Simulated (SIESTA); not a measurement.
Write the native input for SIESTA 5.4.2 that does the following.

* Task: relaxation of cell and atoms
* Functional: PBE
* Potentials or basis: PseudoDojo 0.4 standard (PBE files)
* Basis: DZP (energy shift 0.003 Ry; two zetas on semicore shells)
* Grid cutoff: 800 Ry
* Energy shift: 0.003 Ry
* k mesh: 7 × 7 × 7
* Occupations: fermi-dirac, width 0.05 eV
* Spin: no spin polarisation
* Target pressure: 30 GPa
* optimiser: CG
* force tolerance: 0.01 eV/Å

Crystal: BIr.

```
CELL_PARAMETERS angstrom
2.73593 0.00000 0.00000
0.00000 2.73593 0.00000
0.00000 0.00000 2.73593
ATOMIC_POSITIONS crystal
B 0.50000 0.50000 0.50000
Ir 0.00000 0.00000 0.00000
```

The cell was built by a generator and needn't be a form met in nature.

The input as run:

BIr.fdf

```
SystemName                      BIr
SystemLabel                     BIr
NumberOfSpecies                 2
NumberOfAtoms                   2
%block ChemicalSpeciesLabel
  1   5 B
  2  77 Ir
%endblock ChemicalSpeciesLabel

LatticeConstant                 1.0 Ang
%block LatticeVectors
     2.7359300000     0.0000000000     0.0000000000
     0.0000000000     2.7359300000     0.0000000000
     0.0000000000     0.0000000000     2.7359300000
%endblock LatticeVectors
AtomicCoordinatesFormat         Fractional
%block AtomicCoordinatesAndAtomicSpecies
     0.5000000000     0.5000000000     0.5000000000  1  B
     0.0000000000     0.0000000000     0.0000000000  2  Ir
%endblock AtomicCoordinatesAndAtomicSpecies

%block kgrid.MonkhorstPack
    7   0   0  0.0
    0   7   0  0.0
    0   0   7  0.0
%endblock kgrid.MonkhorstPack
XC.Functional                   GGA
XC.Authors                      PBE
PAO.BasisSize                   DZP
PAO.EnergyShift                 0.003 Ry
Mesh.Cutoff                     800 Ry
OccupationFunction              FD
ElectronicTemperature           0.05 eV
MaxSCFIterations                120
SCF.MustConverge                false
SCF.Mixer.Method                Pulay
SCF.Mixer.Weight                0.25
SCF.Mixer.History               8
SCF.DM.Tolerance                5.0e-05
SCF.H.Tolerance                 1.0e-03 eV
WriteForces                     true
Charge.Mulliken                 end
MD.TypeOfRun                    CG
MD.Steps                        40
MD.MaxForceTol                  0.01 eV/Ang
MD.MaxDispl                     0.1 Ang
WriteCoorStep                   true
AtomCoorFormatOut               Fractional
MD.VariableCell                 true
MD.MaxStressTol                 0.1 GPa
Target.Pressure                 30 GPa
%block PAO.Basis
  Ir 5
  n=5 0 2
    2.793 0.000
  n=6 0 2
    6.789 0.000
  n=5 1 2
    3.326 0.000
  n=6 1 1
    6.789
  n=5 2 2
    5.613 0.000
%endblock PAO.Basis
```

Potentials or basis: PseudoDojo 0.4 standard (PBE files), DZP (energy shift 0.003 Ry; two zetas on semicore shells).

Launch:

```sh
$ siesta < BIr.fdf > BIr.out 2>&1
```

Results of the run:

```
Relaxed volume                                         : 9.62 Å³/atom
Relaxed cell                                           : a = 2.680 Å, b = 2.680 Å, c = 2.680 Å, α = 90.00°, β = 90.00°, γ = 90.00°
Space group after relaxing (to 0.05 Å)                 : Pm-3m (No. 221)
Energy change on relaxing (the enthalpy is what falls) : +63.6 meV/atom
Ionic steps                                            : 6
Pressure after relaxing                                : 29.9 GPa
Band gap on the k mesh                                 : 0.13 eV, indirect (least direct gap 0.80 eV)
```

Caveat: short orbitals over semicore shells can move pressures by several GPa; the valence orbitals were made in a potential fitted to the semicore shell under them, which widens gaps by tenths of an eV or more; spin-orbit coupling is left out, which moves the levels of the heavy elements; an odd mesh through Γ misses points on the zone boundary, where band edges often lie; the basis of atomic orbitals isn't converged, which shifts pressures, moduli and gaps.

It took 5.1 min on 1 thread of Intel(R) Xeon(R) Platinum 8488C (Sapphire Rapids) (shared host), peak memory 0.38 GiB.
